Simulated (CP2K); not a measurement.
**C6H18OSi2 (hexamethyldisiloxane) at MNDO**

Aim: the vertical ionisation energy of C6H18OSi2 (hexamethyldisiloxane) at MNDO, from 2 runs. 

The results are computed with CP2K 2026.2.

2 further runs of the same task are left out: 2 set aside as unsound or not needed.

## (1) The structure to begin with

The species is C6H18OSi2 (27 atoms), meant as a singlet with charge 0. As SMILES, `C[Si](C)(C)O[Si](C)(C)C`. The coordinates come from a GFN2-xTB relaxation. This is one conformer, not always the lowest.

Some bond lengths: C1–Si2 1.905 Å, Si2–C3 1.905 Å, Si2–C4 1.903 Å, Si2–O5 1.632 Å, O5–Si6 1.633 Å, Si6–C7 1.905 Å, Si6–C8 1.905 Å, Si6–C9 1.903 Å, C1–H10 1.086 Å, C1–H11 1.085 Å, C1–H12 1.086 Å, C3–H13 1.086 Å, C3–H14 1.085 Å, C3–H15 1.086 Å, C4–H16 1.085 Å, C4–H17 1.086 Å. Some angles: C1–Si2–C3 110.5°, C1–Si2–C4 111.5°, C1–Si2–O5 108.3°, C3–Si2–C4 111.3°, C3–Si2–O5 109.1°, C4–Si2–O5 105.9°, Si2–O5–Si6 157.3°, O5–Si6–C7 108.3°, O5–Si6–C8 109.1°, O5–Si6–C9 105.9°.

## (2) Energy and forces at MNDO

The input, gas.inp:

```
&FORCE_EVAL
   METHOD Quickstep
   &DFT
      &QS
         METHOD MNDO
         EPS_DEFAULT 1.0E-10
         &SE
            &COULOMB
               CUTOFF [angstrom] 50
               RC_RANGE [angstrom] 0
            &END COULOMB
            &EXCHANGE
               CUTOFF [angstrom] 50
               RC_RANGE [angstrom] 0
            &END EXCHANGE
         &END SE
      &END QS
      &POISSON
         PERIODIC NONE
         POISSON_SOLVER ANALYTIC
      &END POISSON
      &SCF
         SCF_GUESS ATOMIC
         EPS_SCF 1.0E-06
         MAX_SCF 80
         ADDED_MOS 8
         &DIAGONALIZATION
            ALGORITHM STANDARD
         &END DIAGONALIZATION
         &MIXING
            METHOD DIRECT_P_MIXING
            ALPHA 0.4
         &END MIXING
      &END SCF
      ! extra output
      &PRINT
         &MOMENTS
            PERIODIC F
            REFERENCE COM
            MAX_MOMENT 1
         &END MOMENTS
         &MO ON
            ENERGIES T
            OCCUPATION_NUMBERS T
            NDIGITS 6
            &EACH
               QS_SCF 0
            &END EACH
            ADD_LAST NUMERIC
         &END MO
         &HIRSHFELD OFF
         &END HIRSHFELD
      &END PRINT
   &END DFT
   &SUBSYS
      ! vacuum box
      &CELL
         ABC 17 18 19.4
         PERIODIC NONE
      &END CELL
      &COORD
         C      7.126015     6.762890    11.098550
         Si     8.531855     8.046190    11.173550
         C      8.083045     9.459670    12.369860
         C     10.188635     7.238300    11.647710
         O      8.745205     8.661390     9.676660
         Si     8.432295     9.592490     8.372250
         C      9.038705    11.360360     8.740220
         C      6.556575     9.585930     8.037360
         C      9.395355     8.810990     6.928990
         H      7.347665     5.982160    10.377150
         H      6.967315     6.286010    12.060590
         H      6.189045     7.224330    10.801260
         H      7.152795     9.938650    12.078700
         H      7.964115     9.103020    13.388060
         H      8.854415    10.224040    12.377310
         H     10.139545     6.783950    12.632190
         H     10.992555     7.967720    11.660590
         H     10.463625     6.462620    10.939740
         H      8.505065    11.791030     9.582180
         H      8.895235    12.017840     7.888520
         H     10.096295    11.367550     8.986560
         H      6.303325    10.165620     7.155410
         H      6.191475     8.574980     7.882190
         H      6.007445    10.005450     8.875200
         H      9.260095     9.375790     6.011940
         H     10.459555     8.775740     7.140720
         H      9.066515     7.793520     6.741360
      &END COORD
   &END SUBSYS
   ! extra output
   &PRINT
      &FORCES ON
      &END FORCES
   &END PRINT
&END FORCE_EVAL
&GLOBAL
   PROJECT_NAME gas
   RUN_TYPE ENERGY_FORCE
   PRINT_LEVEL MEDIUM
&END GLOBAL
```

Run with:

```
OMP_NUM_THREADS=1 cp2k.psmp -i gas.inp -o gas.out
```

Standard output:

```text
CP2K| version string:                                       CP2K version 2026.2
[...]
 GLOBAL| Method name                                                        CP2K
[...]
 GLOBAL| Run type                                                   ENERGY_FORCE
[...]
                             - Atoms:                                         27
[...]
                             - Spherical basis functions:                     54
[...]
 Number of electrons:                                                         56
[...]
     1 P_Mix/Diag. 0.40E+00    0.0     0.85675464       -39.5999659974 -3.96E+01
[...]
    16 DIIS/Diag.  0.10E-06    0.0     0.00000028       -56.0702420058 -5.51E-12
  *** SCF run converged in    16 steps ***
  Core-core repulsion energy [eV]:                           6283.77681441891673
  Core Hamiltonian energy [eV]:                             -2348.30023927358616
  Two-electron integral energy [eV]:                       -10922.45090659209018
  Electronic energy [eV]:                                   -7809.52569256963216
  Total energy [eV]:                                        -1525.74887815071406
  Atomic reference energy [eV]:                              1517.97850821131783
  Heat of formation [kcal/mol]:                              -179.18900185610323
[...]
 SE_DIPOLE| Moment [Debye]          0.35577765      -0.21525233      -0.12664796
 SE_DIPOLE| Derivative [a.u.]       0.00000000       0.00000000       0.00000000
 ENERGY| Total FORCE_EVAL ( QS ) energy [hartree]            -56.070242005832625
 FORCES| Atomic forces [hartree/bohr]
 FORCES|   Atom     x               y               z               |f|
 FORCES|      1  3.43735412E-02  3.15276327E-02  1.48347392E-03   4.66661832E-02
 FORCES|      2  1.58442710E-03 -1.13316949E-02  1.95292853E-02   2.26342815E-02
 FORCES|      3  1.09867951E-02 -3.40577656E-02 -3.01236696E-02   4.67768803E-02
 FORCES|      4 -4.09254266E-02  1.92843340E-02 -1.02265475E-02   4.63827376E-02
 FORCES|      5 -9.82681843E-03  6.05061069E-03  3.30316412E-03   1.20036304E-02
 FORCES|      6  5.02003805E-05  1.01489528E-02 -1.97478132E-02   2.22031504E-02
 FORCES|      7 -1.47234164E-02 -4.33840270E-02 -8.75601498E-03   4.66435482E-02
 FORCES|      8  4.59072593E-02 -4.08167259E-04  9.04132136E-03   4.67909024E-02
 FORCES|      9 -2.39413416E-02  2.00884449E-02  3.41122555E-02   4.62642349E-02
 FORCES|     10  4.14075599E-03 -1.04017419E-02 -9.86021490E-03   1.49186438E-02
 FORCES|     11 -9.63727791E-04 -5.53780631E-03  1.37630448E-02   1.48666564E-02
 FORCES|     12 -1.25144495E-02  7.09910870E-03 -3.59526703E-03   1.48301967E-02
 FORCES|     13 -1.30258893E-02  5.71799641E-03 -4.34647678E-03   1.48748491E-02
[...]
```

Wall time 0.5 s (1 thread of Arm Neoverse N1, shared host); peak memory 0.14 GiB.

## (3) The doublet cation

The input, calc.inp:

```
&GLOBAL
   PROJECT_NAME calc
   RUN_TYPE ENERGY_FORCE
   PRINT_LEVEL MEDIUM
&END GLOBAL
&FORCE_EVAL
   METHOD QUICKSTEP
   &DFT
      CHARGE 1
      MULTIPLICITY 2
      UKS T
      &QS
         METHOD MNDO
         EPS_DEFAULT 1.0E-10
         &SE
            &COULOMB
               CUTOFF [angstrom] 50
               RC_RANGE [angstrom] 0
            &END COULOMB
            &EXCHANGE
               CUTOFF [angstrom] 50
               RC_RANGE [angstrom] 0
            &END EXCHANGE
         &END SE
      &END QS
      # isolated system
      &POISSON
         PERIODIC NONE
         POISSON_SOLVER ANALYTIC
      &END POISSON
      &SCF
         SCF_GUESS ATOMIC
         EPS_SCF 1.0E-06
         MAX_SCF 50
         &OT
            MINIMIZER DIIS
            PRECONDITIONER FULL_SINGLE_INVERSE
         &END OT
         &OUTER_SCF
            EPS_SCF 1.0E-06
            MAX_SCF 5
         &END OUTER_SCF
      &END SCF
      # extra output
      &PRINT
         &MOMENTS
            PERIODIC F
            REFERENCE COM
            MAX_MOMENT 1
         &END MOMENTS
         &MO_CUBES
            NLUMO 1
            NHOMO -1
            WRITE_CUBE F
         &END MO_CUBES
         &HIRSHFELD OFF
         &END HIRSHFELD
      &END PRINT
   &END DFT
   &SUBSYS
      # box in angstrom
      &CELL
         ABC 17 18 19.4
         PERIODIC NONE
      &END CELL
      &COORD
         C      7.126015     6.762890    11.098550
         Si     8.531855     8.046190    11.173550
         C      8.083045     9.459670    12.369860
         C     10.188635     7.238300    11.647710
         O      8.745205     8.661390     9.676660
         Si     8.432295     9.592490     8.372250
         C      9.038705    11.360360     8.740220
         C      6.556575     9.585930     8.037360
         C      9.395355     8.810990     6.928990
         H      7.347665     5.982160    10.377150
         H      6.967315     6.286010    12.060590
         H      6.189045     7.224330    10.801260
         H      7.152795     9.938650    12.078700
         H      7.964115     9.103020    13.388060
         H      8.854415    10.224040    12.377310
         H     10.139545     6.783950    12.632190
         H     10.992555     7.967720    11.660590
         H     10.463625     6.462620    10.939740
         H      8.505065    11.791030     9.582180
         H      8.895235    12.017840     7.888520
         H     10.096295    11.367550     8.986560
         H      6.303325    10.165620     7.155410
         H      6.191475     8.574980     7.882190
         H      6.007445    10.005450     8.875200
         H      9.260095     9.375790     6.011940
         H     10.459555     8.775740     7.140720
         H      9.066515     7.793520     6.741360
      &END COORD
   &END SUBSYS
   &PRINT
      &FORCES ON
      &END FORCES
   &END PRINT
&END FORCE_EVAL
```

Run with:

```
OMP_NUM_THREADS=1 cp2k.psmp -i calc.inp -o calc.out
```

Standard output (excerpt; [...] marks lines left out):

```text
CP2K| version string:                                       CP2K version 2026.2
[...]
 GLOBAL| Method name                                                        CP2K
[...]
 GLOBAL| Run type                                                   ENERGY_FORCE
[...]
                             - Atoms:                                         27
[...]
                             - Spherical basis functions:                     54
[...]
 Number of electrons:                                                         28
[...]
     1 OT DIIS     0.80E-01    0.1     0.09977780       -40.7202050997 -4.07E+01
[...]
    48 OT DIIS     0.80E-01    0.0     0.00000095       -55.7093367200 -2.32E-08
  *** SCF run converged in    48 steps ***
  Core-core repulsion energy [eV]:                           6283.77681441891673
  Core Hamiltonian energy [eV]:                             -2313.26205373515677
  Two-electron integral energy [eV]:                       -10972.88581313179020
  Electronic energy [eV]:                                   -7799.70496030105187
  Total energy [eV]:                                        -1515.92814588213514
  Atomic reference energy [eV]:                              1517.97850821131783
  Heat of formation [kcal/mol]:                                47.28248231102475
[...]
 SE_DIPOLE| Moment [Debye]          1.00723099      -0.62470269      -0.38041157
 SE_DIPOLE| Derivative [a.u.]       0.00000000       0.00000000       0.00000000
 *** WARNING in qs_scf_post_se.F:140 :: Printing of MO cube files not ***
 *** implemented for Semi-Empirical method.                           ***
 ENERGY| Total FORCE_EVAL ( QS ) energy [hartree]            -55.709336727262638
[...]
```

It took 8.4 s on 1 thread of Arm Neoverse N1, shared host; peak memory 0.14 GiB.

## (4) Summary of results

At MNDO:

```
                                                    quantity            value
                             singlet C6H18OSi2: total energy     -56.07024 Eh
                            singlet C6H18OSi2: dipole moment           0.43 D
                              singlet C6H18OSi2: HOMO energy        -10.28 eV
                              singlet C6H18OSi2: LUMO energy          2.24 eV
                            singlet C6H18OSi2: HOMO–LUMO gap         12.52 eV
singlet C6H18OSi2: heat of formation at this unrelaxed shape  -179.2 kcal/mol
                 singlet C6H18OSi2: largest force on an atom       2.406 eV/Å
                                doublet cation: total energy     -55.70934 Eh
   doublet cation: heat of formation at this unrelaxed shape    47.3 kcal/mol
                    doublet cation: largest force on an atom       2.326 eV/Å
          vertical ionisation energy (to the doublet cation)         9.821 eV
```

**Reading.** Removing an electron at fixed nuclei costs 9.82 eV (948 kJ/mol). The largest force (singlet C6H18OSi2) is 2.41 eV/Å: the shape isn't a stationary point for this species at this level.
